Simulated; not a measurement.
# P3W: candidate structures

Which of 2 starting structures gives the lowest energy for P3W? Each is relaxed alike.

Method: DFT PBE, scalar-relativistic, plane waves, PAW.

### 1 The system as given

The structure is hexagonal, space group P6/mmm (No. 191). Conventional cell: a = 4.264 Å, b = 4.264 Å, c = 4.500 Å, α = 90.00°, β = 90.00°, γ = 120.00°. P (site symmetry 6/mmm) has 2 W at 2.25 Å as nearest neighbours. Around P (site symmetry -6m2) lie 3 P at 2.46 Å and 3 W at 2.46 Å. W (site symmetry 6/mmm) is surrounded by 8 P at 2.25 to 2.46 Å.

Coordinates:

```xyz
4
Lattice="4.2642 0.0000 0.0000 -2.1321 3.6929 0.0000 0.0000 0.0000 4.5004" Properties=species:S:1:pos:R:3 pbc="T T T"
P     0.0000    0.0000    2.2502
P     0.0000    2.4619    0.0000
P     2.1321    1.2310    0.0000
W     0.0000    0.0000    0.0000
```

This is candidate A: Li3N type (P6/mmm, No. 191).

### 2 Probe: one point at the start (candidate A)

input.yaml

```yaml
crystal:
  lattice:
    - [4.2641672817, 0.0, 0.0]
    - [-2.1320836409, 3.692877192, 0.0]
    - [0.0, 0.0, 4.5003860687]
  atoms:
    - { symbol: P, position: [0.0, 0.0, 0.5] }
    - { symbol: P, position: [0.3333333333, 0.6666666667, 0.0] }
    - { symbol: P, position: [0.6666666667, 0.3333333333, 0.0] }
    - { symbol: W, position: [0.0, 0.0, 0.0] }
basis:
  ecutwfc: 420
kpoints:
  mp_grid: { grid: [6, 6, 4] }
hamiltonian:
  xc: pbe
scf:
  occupations: { method: gaussian, width: 0.1 }
  lower_state_search: "off"
output:
  forces: true
  stress: true
  eigenvalues: true
```

Command:

```sh
$ dft run input.yaml --threads 1 --pin off --max-ram 2560MiB --backend cpu --events-out ev --progress --plain --runs-dir out
```

Log, cut to the lines that bear on the results:

```text
Warning: RAYON_NUM_THREADS=1 ignored (pool sized by the plan → 1); use --threads N
[...]
Pseudopotentials: kind: paw
Pseudopotential: P, paw, valence charge 5, recommended cutoff 420 eV (normal), P.paw
Pseudopotential: W, paw, valence charge 14, recommended cutoff 420 eV (normal), W.paw
Functional definition: PBE
[...]
Crystal: 4 atoms, lattice volume = 70.868 Å³
Basis set: ecut = 420 eV, 1413 PW (Γ), exchange–correlation on 60×60×64 points (8 copies of the dense FFT grid, shifted against one another)
Bands: 19, of which v1, the nominal top of the filled ones, is band 15 counted from 1 (14 counted from 0)
Symmetry: 24 space group operations
Space group: P6/mmm (ITA 191), of the structure as read, at distance tolerance 4.1e-5 Å
[...]
Entropy (-TS):   -0.014618 eV (-3.654 meV/atom)
Fermi energy:    10.883603 eV
[...]
--- Forces (eV/Å), atoms counted from 1 ---
  atom   1  P      0.00000000     0.00000000     0.00000000
  atom   2  P      0.00000000     0.00000000     0.00000000
  atom   3  P     -0.00000000    -0.00000000    -0.00000000
  atom   4  W      0.00000000    -0.00000000     0.00000000
[...]
--- Stress (GPa, compression-positive) ---
       15.804363      -0.000000       0.000000
        0.000000      15.804363       0.000000
        0.000000       0.000000      19.378568
  P = ⅓ Tr σ = 16.9958 GPa (169.958 kbar)
--- Band table (eV; the first three rows and the last of 21) ---
  k-point 0: bands = ["-62.9123", "-27.4834", "-27.2622", "-27.2622", "-3.7241", "0.1210", "4.0354", "4.0354", "4.6434", "6.1750", "8.9971", "8.9971", "9.6381", "9.6381", "11.7862", "12.7764", "12.7888", "12.7888", "12.9068"]
[...]
```

Run time: 1 s. Hardware: 1 thread of Intel Xeon 6975P-C (Granite Rapids), shared host; peak memory 0.4 GiB.

From the probe: pressure 17.0 GPa, largest force 0.00 eV/Å, gap on this mesh none (metal). With stress or forces this large, a rough relaxation on a coarse mesh goes ahead of the careful one.

### 3 A loose first relaxation (candidate A)

input.yaml: that of step 2 with these lines changed.

```diff
@@ -23 +23,6 @@
   eigenvalues: true
+relax:
+  adjacent_minimum: "off"
+  f_tol: 0.04
+  max_steps: 70
+  cell: { stress_tol: 0.4 }
```

Command:

```sh
$ dft run input.yaml --threads 1 --pin off --max-ram 2560MiB --backend cpu --events-out ev --progress --plain --runs-dir out
```

Log:

```text
Warning: RAYON_NUM_THREADS=1 ignored (pool sized by the plan → 1); use --threads N
Engine: dft, x86_64-unknown-linux-gnu
[... 4 set-up lines as earlier in the session ...]
  parameter kappa = 0.804
  parameter beta = 0.06672455060314922
  exchange = pbe_x(kappa = kappa, mu = beta*pi^2/3)
  correlation = pbe_c(beta = beta)
Crystal: 4 atoms, lattice volume = 70.868 Å³
Basis set: ecut = 420 eV, 1413 PW (Γ), exchange–correlation on 60×60×64 points (8 copies of the dense FFT grid, shifted against one another)
Bands: 19, of which v1, the nominal top of the filled ones, is band 15 counted from 1 (14 counted from 0)
[... 2 set-up lines as earlier in the session ...]
k-points: 21 of 144
Non-local potential: P, projectors of the file, l = 0: 2, l = 1: 2, l = 2: 2
Non-local potential: W, projectors of the file, l = 0: 3, l = 1: 2, l = 2: 2, l = 3: 1
PAW form: soft (Blöchl's): semilocal exchange-correlation on the pseudo side does not see the compensation charge
PAW one-centre angular grid: P, 110 points (default); XC on 64 Gauss nodes
PAW one-centre angular grid: W, 590 points (default); XC on 64 Gauss nodes
Initial density: superposition of atomic densities (neutral atoms: chi_scale 0, normalization atom), corrected by the library's trained network
Initial wavefunctions: pseudopotential atomic-orbital guess
Functional: x = pbe(κ = 0.804, μ = 0.2195149727645171), c = pbe(β = 0.06672455060314922)
SCF iter   1: F=—  HF=-12650.077246 eV  |F-HF|=—  |Δ(HF+E_count)|=         —  Δρ=8.31e-3  dr2=1.26e-1  ethr=1.77e-3  ⟨swp⟩=6.6  Hψ=2274  notcnv=0
preconditioner: auto → Kerker (q_TF=auto, 2.351 Å⁻¹)  [metal: Δε(μ)=0.058 eV  Ē_g=7.705 eV  σ=0.100 eV  W_gap=0.31  n_scr=20 (ndim 8)  ℏωp=20.2 eV  f_vac=0.000  D(μ)=2.89/eV (n_scr^D=20)]
SCF iter   2: F=—  HF=-12650.054134 eV  |F-HF|=—  |Δ(HF+E_count)|=   2.31e-2  Δρ=4.07e-3  dr2=2.55e-2  ethr=4.35e-4  ⟨swp⟩=1.3  Hψ=581  notcnv=0  defer=2
SCF iter   3: F=—  HF=-12650.048071 eV  |F-HF|=—  |Δ(HF+E_count)|=   6.06e-3  Δρ=1.57e-3  dr2=4.38e-3  ethr=8.79e-5  ⟨swp⟩=1.9  Hψ=587  notcnv=0  defer=2
SCF iter   4: F=—  HF=-12650.047111 eV  |F-HF|=—  |Δ(HF+E_count)|=   9.60e-4  Δρ=4.70e-4  dr2=3.30e-4  ethr=1.51e-5  ⟨swp⟩=2.2  Hψ=597  notcnv=0  defer=2
SCF iter   5: F=—  HF=-12650.047225 eV  |F-HF|=—  |Δ(HF+E_count)|=   1.14e-4  Δρ=1.49e-4  dr2=2.79e-5  ethr=1.14e-6  ⟨swp⟩=2.4  Hψ=587  notcnv=0  defer=2
SCF iter   6: F=—  HF=-12650.047237 eV  |F-HF|=—  |Δ(HF+E_count)|=   1.15e-5  Δρ=3.99e-5  dr2=1.24e-6  ethr=9.62e-8  ⟨swp⟩=2.0  Hψ=580  notcnv=0  defer=2
SCF iter   7: F=-12650.047238 eV  HF=-12650.047238 eV  |F-HF|=5.70e-8  |Δ(HF+E_count)|=   1.47e-6  Δρ=7.40e-6  dr2=3.03e-8  ethr=3.45e-10  ⟨swp⟩=5.9  Hψ=2255  notcnv=0
SCF 1 converged in 7 iterations: F = -12650.047238 eV  dr2 = 3.03e-8
relax step   1: F+E_penalty+E_count = -12650.04723842 eV  Δ(F+E_penalty+E_count) = +0.000e0 eV  max|allowed force component| = 4.533e-16 eV/Å  Δτ_max = 0.0000 Å  P = +16.996 GPa  Ω = 70.868 Å³  (7 SCF iters, dr2 threshold 1.00e-7 eV, accepted)
Crystal: 4 atoms, lattice volume = 79.401 Å³
Basis set: ecut = 420 eV, 1545 PW (Γ), exchange–correlation on 60×60×64 points (8 copies of the dense FFT grid, shifted against one another)
Initial density: handed on by an earlier stage of this run
Initial wavefunctions: those handed on with the density
iter 1 solved again at ethr=1.12e-3 eV; its pass at ethr=3.10e-3 eV (dr2=3.24e-1 eV) is discarded
SCF iter   1: F=—  HF=-12650.501158 eV  |F-HF|=—  |Δ(HF+E_count)|=         —  Δρ=1.17e-2  dr2=3.24e-1  ethr=1.12e-3  ⟨swp⟩=1.0  Hψ=2586  notcnv=0
preconditioner: auto → LDOS  [metal: Δε(μ)=0.020 eV  Ē_g=7.112 eV  σ=0.100 eV  W_gap=0.11  n_scr=20 (ndim 8)  ℏωp=19.1 eV  f_vac=0.018  D(μ)=2.81/eV (n_scr^D=20)  β→1.0]
SCF iter   2: F=—  HF=-12650.503654 eV  |F-HF|=—  |Δ(HF+E_count)|=   2.50e-3  Δρ=1.49e-2  dr2=3.91e-1  ethr=1.12e-3  ⟨swp⟩=3.0  Hψ=769  notcnv=0
preconditioner: auto → Resta (q_TF=auto, 2.307 Å⁻¹)  ε∞=8.3  [insulator: Δε(μ)=0.182 eV  Ē_g=7.056 eV  σ=0.100 eV  W_gap=0.52  n_scr=20 (ndim 8)  ℏωp=19.1 eV  f_vac=0.009  D(μ)=3.02/eV (n_scr^D=20)  ε∞_Penn≈8.3  β→0.5]
SCF iter   3: F=—  HF=-12650.434126 eV  |F-HF|=—  |Δ(HF+E_count)|=   6.95e-2  Δρ=2.03e-3  dr2=8.42e-3  ethr=1.12e-3  ⟨swp⟩=2.5  Hψ=737  notcnv=0  defer=3
SCF iter   4: F=—  HF=-12650.432458 eV  |F-HF|=—  |Δ(HF+E_count)|=   1.67e-3  Δρ=7.47e-4  dr2=7.51e-4  ethr=2.91e-5  ⟨swp⟩=2.3  Hψ=628  notcnv=0  defer=3
SCF iter   5: F=—  HF=-12650.432741 eV  |F-HF|=—  |Δ(HF+E_count)|=   2.84e-4  Δρ=1.87e-4  dr2=3.31e-5  ethr=2.59e-6  ⟨swp⟩=2.0  Hψ=575  notcnv=0  defer=3
SCF iter   6: F=—  HF=-12650.432774 eV  |F-HF|=—  |Δ(HF+E_count)|=   3.30e-5  Δρ=3.37e-5  dr2=1.09e-6  ethr=1.14e-7  ⟨swp⟩=2.0  Hψ=583  notcnv=0  defer=3
SCF iter   7: F=-12650.432778 eV  HF=-12650.432778 eV  |F-HF|=1.27e-7  |Δ(HF+E_count)|=   3.70e-6  Δρ=9.09e-6  dr2=7.89e-8  ethr=1.38e-9  ⟨swp⟩=7.8  Hψ=2001  notcnv=0
SCF 2 converged in 7 iterations: F = -12650.432778 eV  dr2 = 7.89e-8
relax step   2: F+E_penalty+E_count = -12650.43277826 eV  Δ(F+E_penalty+E_count) = -3.855e-1 eV  max|allowed force component| = 2.868e-16 eV/Å  Δτ_max = 0.0000 Å  P = -0.917 GPa  Ω = 79.401 Å³  energy of the carried Pulay correction = -1.959e-3 eV  (7 SCF iters, dr2 threshold 4.00e-7 eV, accepted)
Crystal: 4 atoms, lattice volume = 78.905 Å³
iter 1 solved again at ethr=2.95e-6 eV; its pass at ethr=3.10e-3 eV (dr2=8.55e-4 eV) is discarded
SCF iter   1: F=—  HF=-12650.435398 eV  |F-HF|=—  |Δ(HF+E_count)|=         —  Δρ=6.68e-4  dr2=8.98e-4  ethr=2.95e-6  ⟨swp⟩=2.1  Hψ=2474  notcnv=0
preconditioner: auto → Kerker (q_TF=auto, 2.309 Å⁻¹)  [metal: Δε(μ)=0.046 eV  Ē_g=7.125 eV  σ=0.100 eV  W_gap=0.25  n_scr=20 (ndim 8)  ℏωp=19.2 eV  f_vac=0.003  D(μ)=2.77/eV (n_scr^D=20)]
SCF iter   2: F=—  HF=-12650.435235 eV  |F-HF|=—  |Δ(HF+E_count)|=   1.62e-4  Δρ=2.88e-4  dr2=1.28e-4  ethr=2.95e-6  ⟨swp⟩=2.1  Hψ=490  notcnv=0
SCF iter   3: F=—  HF=-12650.435191 eV  |F-HF|=—  |Δ(HF+E_count)|=   4.41e-5  Δρ=1.42e-4  dr2=4.71e-5  ethr=4.43e-7  ⟨swp⟩=1.2  Hψ=422  notcnv=0
SCF iter   4: F=—  HF=-12650.435180 eV  |F-HF|=—  |Δ(HF+E_count)|=   1.09e-5  Δρ=5.49e-5  dr2=4.39e-6  ethr=1.62e-7  ⟨swp⟩=2.3  Hψ=600  notcnv=0
SCF iter   5: F=—  HF=-12650.435182 eV  |F-HF|=—  |Δ(HF+E_count)|=   1.94e-6  Δρ=1.82e-5  dr2=5.71e-7  ethr=1.51e-8  ⟨swp⟩=2.0  Hψ=593  notcnv=0
SCF iter   6: F=-12650.435182 eV  HF=-12650.435182 eV  |F-HF|=3.67e-8  |Δ(HF+E_count)|=   2.24e-7  Δρ=4.85e-6  dr2=2.18e-8  ethr=1.38e-9  ⟨swp⟩=5.5  Hψ=1631  notcnv=0
SCF 3 converged in 6 iterations: F = -12650.435182 eV  dr2 = 2.18e-8
relax step   3: F+E_penalty+E_count = -12650.43518242 eV  Δ(F+E_penalty+E_count) = -2.404e-3 eV  max|allowed force component| = 4.718e-16 eV/Å  Δτ_max = 0.0000 Å  P = -0.138 GPa  Ω = 78.905 Å³  energy of the carried Pulay correction = -1.849e-3 eV  (6 SCF iters, dr2 threshold 4.00e-7 eV, accepted)
Crystal: 4 atoms, lattice volume = 78.821 Å³
iter 1 solved again at ethr=1.60e-7 eV; its pass at ethr=3.10e-3 eV (dr2=4.63e-5 eV) is discarded
SCF iter   1: F=—  HF=-12650.435374 eV  |F-HF|=—  |Δ(HF+E_count)|=         —  Δρ=2.10e-4  dr2=6.30e-5  ethr=1.60e-7  ⟨swp⟩=2.9  Hψ=2525  notcnv=0
preconditioner: auto → Kerker (q_TF=auto, 2.309 Å⁻¹)  [metal: Δε(μ)=0.052 eV  Ē_g=7.130 eV  σ=0.100 eV  W_gap=0.28  n_scr=20 (ndim 8)  ℏωp=19.2 eV  f_vac=0.003  D(μ)=2.75/eV (n_scr^D=20)]
SCF iter   2: F=—  HF=-12650.435348 eV  |F-HF|=—  |Δ(HF+E_count)|=   2.52e-5  Δρ=1.04e-4  dr2=1.18e-5  ethr=1.60e-7  ⟨swp⟩=2.3  Hψ=523  notcnv=0
SCF iter   3: F=—  HF=-12650.435345 eV  |F-HF|=—  |Δ(HF+E_count)|=   3.71e-6  Δρ=3.87e-5  dr2=2.76e-6  ethr=4.09e-8  ⟨swp⟩=2.1  Hψ=512  notcnv=0
SCF iter   4: F=-12650.435344 eV  HF=-12650.435344 eV  |F-HF|=1.03e-7  |Δ(HF+E_count)|=   4.22e-7  Δρ=1.40e-5  dr2=3.24e-7  ethr=1.38e-9  ⟨swp⟩=5.2  Hψ=1933  notcnv=0
SCF 4 converged in 4 iterations: F = -12650.435344 eV  dr2 = 3.24e-7
relax step   4: F+E_penalty+E_count = -12650.43534432 eV  Δ(F+E_penalty+E_count) = -1.619e-4 eV  max|allowed force component| = 5.181e-16 eV/Å  Δτ_max = 0.0000 Å  P = -0.006 GPa  Ω = 78.821 Å³  energy of the carried Pulay correction = -1.829e-3 eV  (4 SCF iters, dr2 threshold 4.00e-7 eV, accepted)
Initial wavefunctions: pseudopotential atomic-orbital guess (no wavefunctions were taken with the density)
iter 1 solved again at ethr=4.14e-7 eV; its pass at ethr=3.10e-3 eV (dr2=1.20e-4 eV) is discarded
SCF iter   1: F=—  HF=-12650.438054 eV  |F-HF|=—  |Δ(HF+E_count)|=         —  Δρ=2.18e-4  dr2=3.49e-6  ethr=4.14e-7  ⟨swp⟩=3.6  Hψ=3407  notcnv=0
preconditioner: auto → Kerker (q_TF=auto, 2.309 Å⁻¹)  [metal: Δε(μ)=0.052 eV  Ē_g=7.131 eV  σ=0.100 eV  W_gap=0.28  n_scr=20 (ndim 8)  ℏωp=19.2 eV  f_vac=0.003  D(μ)=2.75/eV (n_scr^D=20)]
SCF iter   2: F=—  HF=-12650.438196 eV  |F-HF|=—  |Δ(HF+E_count)|=   1.42e-4  Δρ=1.14e-4  dr2=1.06e-6  ethr=1.20e-8  ⟨swp⟩=2.5  Hψ=686  notcnv=0
SCF iter   3: F=—  HF=-12650.438252 eV  |F-HF|=—  |Δ(HF+E_count)|=   5.56e-5  Δρ=6.47e-6  dr2=6.47e-8  ethr=3.66e-9  ⟨swp⟩=2.1  Hψ=697  notcnv=0
SCF iter   4: F=—  HF=-12650.438252 eV  |F-HF|=—  |Δ(HF+E_count)|=   3.32e-8  Δρ=3.59e-6  dr2=3.09e-8  ethr=2.23e-10  ⟨swp⟩=2.1  Hψ=558  notcnv=0
SCF iter   5: F=-12650.438252 eV  HF=-12650.438252 eV  |F-HF|=5.53e-10  |Δ(HF+E_count)|=   1.32e-8  Δρ=1.36e-6  dr2=1.65e-9  ethr=8.83e-12  ⟨swp⟩=4.9  Hψ=1958  notcnv=0
SCF 5 converged in 5 iterations: F = -12650.438252 eV  dr2 = 1.65e-9
relax step   5: F+E_penalty+E_count = -12650.43825170 eV  Δ(F+E_penalty+E_count) = -2.907e-3 eV  max|allowed force component| = 5.274e-16 eV/Å  Δτ_max = 0.0000 Å  P = +0.045 GPa  Ω = 78.821 Å³  stress off target by 6.64e-2 GPa  SCF on the basis re-selected at this cell (its energy is not comparable with the rows above)  (5 SCF iters)
basis re-selected at this cell: Δ(F+E_penalty+E_count) = -2.907e-3 eV, ΔP = +0.051 GPa vs the last step (what re-selecting the basis moved, of the pressure what is left beyond the Pulay correction that the steps carried, after the strain that the cell walked since its last selection, with what the two solves' SCF thresholds leave and, on support functions, any second-order correction that the steps lacked; it is no measure of the basis error at this ecutwfc). This SCF's stress stands 6.64e-2 GPa from its target on what of the cell is left free (relax.cell.stress_tol is 4.00e-1 GPa) and its largest allowed force component is 5.27e-16 eV/Å (relax.f_tol is 4.00e-2 eV/Å): within both
SCF converged after 5 iterations
Free energy (F): -12650.438252 eV
Harris-Foulkes:  -12650.438252 eV  (|F-HF|=5.53e-10)
Internal energy: -12650.424500 eV  (E = F + TS)
E sigma→0 (E₀):  -12650.431376 eV
Entropy (-TS):   -0.013752 eV (-3.438 meV/atom)
Fermi energy:    9.330699 eV
--- Per-component energies (eV) ---
  E_band       = -219.536022
  E_kinetic    = 659.536060
  E_local      = -1681.356163  (includes V_loc(G=0)·N_el)
  E_nonlocal   = 101.129344
  E_hartree    = 633.937861
  E_xc         = -449.773539
  E_vxc        = -419.009589  (∫ρ·V_xc dr)
  E_paw        = -10270.434817  (= ΣΔE_a)
  E_vpaw       = -147.711496  (= ΣTr[D̂ρ^β])
  E_aug_tail   = -0.000046  (compensation charges beyond the density's cutoff)
  E_ewald      = -1643.463201
  E_smearing   = -0.013752  (= −TS)
  E_closure    = -0.000000  (closes the sum)
  Σ components = -12650.438252   (vs F -12650.438252, Δ=0.00e0)
--- Forces (eV/Å), atoms counted from 1 ---
  atom   1  P      0.00000000    -0.00000000     0.00000000
  atom   2  P      0.00000000    -0.00000000     0.00000000
  atom   3  P     -0.00000000     0.00000000    -0.00000000
  atom   4  W      0.00000000    -0.00000000     0.00000000
  max |Σ_I F_I| component: 1.67e-16 eV/Å
--- Stress (GPa, compression-positive) ---
        0.034306       0.000000       0.000000
        0.000000       0.034306       0.000000
        0.000000       0.000000       0.066385
  P = ⅓ Tr σ = 0.0450 GPa (0.450 kbar)
--- Band table (eV; the first three rows and the last of 21) ---
  k-point 0: bands = ["-64.7267", "-29.1424", "-28.9829", "-28.9829", "-4.5570", "-1.0223", "2.7909", "3.0929", "3.0929", "4.9541", "7.6176", "7.6176", "8.3585", "8.3585", "9.8819", "10.9279", "10.9279", "10.9757", "11.1758"]
  k-point 1: bands = ["-64.7267", "-29.1456", "-28.9829", "-28.9829", "-4.4286", "-0.8711", "2.8202", "3.1157", "3.1157", "4.5185", "6.9596", "6.9596", "7.7160", "8.8723", "8.8723", "10.7352", "11.5955", "11.5955", "13.4381"]
  k-point 2: bands = ["-64.7266", "-29.1488", "-28.9828", "-28.9828", "-4.2948", "-0.6970", "2.8500", "3.1388", "3.1388", "4.1338", "6.5483", "6.5981", "6.5981", "9.0658", "9.0658", "10.5137", "12.4359", "12.4359", "13.8433"]
  k-point 20: bands = ["-64.7266", "-29.1478", "-28.9919", "-28.9919", "-1.6776", "-1.6776", "-0.1702", "1.8941", "4.4576", "4.5851", "4.5851", "7.0131", "7.0131", "10.1786", "10.1786", "11.8301", "11.8301", "12.1247", "12.7528"]
--- Relaxed structure (4 steps of the walk, 4 accepted, 1 SCFs on fresh bases) ---
  F+E_penalty+E_count = -12650.43825170 eV   max|allowed force component| = 5.274e-16 eV/Å   (the final SCF, on the basis selected at the relaxed cell)
  cell:  # Å, volume = 78.8213 Å³
    - [4.4022977213404975, 2.980271952493934e-11, 4.05556581621066e-29]
    - [-2.2011488606960588, 3.8125016616883176, 5.187915376205879e-18]
    - [1.2566814876899034e-33, 6.3223391602448664e-18, 4.696283135073669]
  atoms:
    - { symbol: P, position: [0.0, 9.62964972193618e-35, 0.5] }
    - { symbol: P, position: [0.3333333333333333, 0.6666666666666666, 5.7777898331617076e-34] }
    - { symbol: P, position: [0.6666666666666667, 0.3333333333333333, -2.407412430484045e-34] }
    - { symbol: W, position: [6.441061808546452e-35, -2.1730232782399706e-35, -4.636507688359277e-69] }
```

It took 5.1 s on 1 thread of Intel Xeon 6975P-C (Granite Rapids), shared host; peak memory 0.42 GiB.

Step by step:

| step | E - E(step 1) (eV/cell) | largest force component (eV/Å) | pressure (GPa) | volume (Å³) |
| --- | --- | --- | --- | --- |
| 1 | 0.0000 | 0.0000 | 17.00 | 70.87 |
| 2 | -0.3855 | 0.0000 | -0.92 | 79.40 |
| 3 | -0.3879 | 0.0000 | -0.14 | 78.91 |
| 4 | -0.3881 | 0.0000 | -0.01 | 78.82 |
| 5 | -0.3910 | 0.0000 | 0.04 | 78.82 |

Step 1 is the start. Step 5 repeats the geometry before it on a plane-wave basis chosen anew for that cell, so its energy need not be comparable with the rows above.

|  | before | after | change |
| --- | --- | --- | --- |
| a (Å) | 4.264 | 4.402 | +3.2 % |
| b (Å) | 4.264 | 4.402 | +3.2 % |
| c (Å) | 4.500 | 4.696 | +4.4 % |
| volume (Å³/atom) | 17.72 | 19.71 | +11.2 % |
| shortest distance (Å) | 2.250 | 2.348 | +4.4 % |
| space group (0.01 Å) | P6/mmm | P6/mmm | same |

Forces and stress were held to the start's 24 operations: a distortion of lower symmetry was not tested.

### 4 The relaxation (candidate A)

input.yaml

```yaml
crystal:
  lattice:
    - [4.4022977213, 0.0, 0.0]
    - [-2.2011488607, 3.8125016617, 0.0]
    - [0.0, 0.0, 4.6962831351]
  atoms:
    - { symbol: P, position: [0.0, 0.0, 0.5] }
    - { symbol: P, position: [0.3333333333, 0.6666666667, 0.0] }
    - { symbol: P, position: [0.6666666667, 0.3333333333, 0.0] }
    - { symbol: W, position: [0.0, 0.0, 0.0] }
basis:
  ecutwfc: 420
kpoints:
  mp_grid: { grid: [12, 12, 10] }
hamiltonian:
  xc: pbe
scf:
  occupations: { method: gaussian, width: 0.1 }
output:
  forces: true
  stress: true
  eigenvalues: true
relax:
  adjacent_minimum: "off"
  f_tol: 0.01
  max_steps: 80
  cell: { stress_tol: 0.05 }
```

Command:

```sh
$ dft run input.yaml --threads 1 --pin off --max-ram 2560MiB --backend cpu --events-out ev --progress --plain --runs-dir out
```

Log, cut to the lines that bear on the results:

```text
Warning: RAYON_NUM_THREADS=1 ignored (pool sized by the plan → 1); use --threads N
[...]
[... 4 set-up lines as earlier in the session ...]
[...]
Crystal: 4 atoms, lattice volume = 78.821 Å³
[...]
  cell:  # Å, volume = 78.7222 Å³
    - [4.38570604846389, 2.8758793415656478e-11, 0.0]
    - [-2.1928530242568502, 3.7981328514864154, 0.0]
    - [0.0, 0.0, 4.725931918675831]
  atoms:
    - { symbol: P, position: [4.031920520200942e-36, 3.722936726144599e-35, 0.49999999999999994] }
    - { symbol: P, position: [0.33333333333333337, 0.6666666666666667, 0.0] }
    - { symbol: P, position: [0.6666666666666666, 0.3333333333333333, 0.0] }
    - { symbol: W, position: [-2.2954561021056956e-35, 5.13054884539496e-36, 0.0] }
```

It took 19 s on 1 thread of Intel Xeon 6975P-C (Granite Rapids), shared host; peak memory 0.51 GiB.

Step by step:

| step | energy from step 1 (eV/cell) | largest force component (eV/Å) | pressure (GPa) | volume (Å³) |
| --- | --- | --- | --- | --- |
| 1 | 0.0000 | 0.0000 | -0.09 | 78.82 |
| 2 | -0.0048 | 0.0000 | -0.11 | 78.81 |
| 3 | -0.0049 | 0.0000 | 0.02 | 78.72 |
| 4 | -0.0049 | 0.0000 | 0.02 | 78.72 |

Step 1 is the start. Step 4 repeats the geometry before it on a plane-wave basis chosen anew for that cell, so its energy need not be comparable with the rows above.

|  | before | after | change |
| --- | --- | --- | --- |
| a (Å) | 4.402 | 4.386 | -0.4 % |
| b (Å) | 4.402 | 4.386 | -0.4 % |
| c (Å) | 4.696 | 4.726 | +0.6 % |
| volume (Å³/atom) | 19.71 | 19.68 | -0.1 % |
| shortest distance (Å) | 2.348 | 2.363 | +0.6 % |
| space group (0.01 Å) | P6/mmm | P6/mmm | same |

Forces and stress were held to the start's 24 operations: a distortion of lower symmetry was not tested.

### 5 Variant: xc lda, ecutwfc left out

input.yaml: that of step 4 with these lines changed.

```diff
@@ -10,4 +10,2 @@
     - { symbol: W, position: [0.0, 0.0, 0.0] }
-basis:
-  ecutwfc: 420
 kpoints:
@@ -15,3 +13,3 @@
 hamiltonian:
-  xc: pbe
+  xc: lda
 scf:
@@ -20,4 +18,4 @@
   forces: true
+  eigenvalues: true
   stress: true
-  eigenvalues: true
 relax:
```

Command:

```sh
$ dft run input.yaml --threads 1 --pin off --max-ram 2560MiB --backend cpu --events-out ev --progress --plain --runs-dir out
```

Log, cut to the lines that bear on the results:

```text
Warning: RAYON_NUM_THREADS=1 ignored (pool sized by the plan → 1); use --threads N
[...]
[... 3 set-up lines as earlier in the session ...]
Functional definition: SPW92
[...]
Crystal: 4 atoms, lattice volume = 78.821 Å³
Basis set: ecut = 420 eV, 1545 PW (Γ)
[...]
  cell:  # Å, volume = 75.2401 Å³
    - [4.31882779047871, 2.8320249787747194e-11, 0.0]
    - [-2.15941389526388, 3.740214581110619, 0.0]
    - [0.0, 0.0, 4.657866684499705]
  atoms:
    - { symbol: P, position: [-2.5292337002458745e-34, -2.228499934289725e-34, 0.5000000000000001] }
    - { symbol: P, position: [0.3333333333333333, 0.6666666666666667, 0.0] }
    - { symbol: P, position: [0.6666666666666666, 0.3333333333333333, 0.0] }
    - { symbol: W, position: [1.66041663569485e-34, -1.5233783494397732e-34, 0.0] }
```

Wall time 24 s (1 thread of Intel Xeon 6975P-C (Granite Rapids), shared host); peak memory 0.5 GiB.

```csv
run,ending,energy change,pressure (GPa),gap (eV),force (eV/Å),cycles,time
step 4,converged,-,0.0,0.00,0.00,-,19 s
variant,converged,not comparable,0.0,0.00,0.00,-,24 s
```

A change of functional puts the total energy on another scale; the final volume goes from 78.72 to 75.24 Å³.

(Part 1 of 3 ends here.)
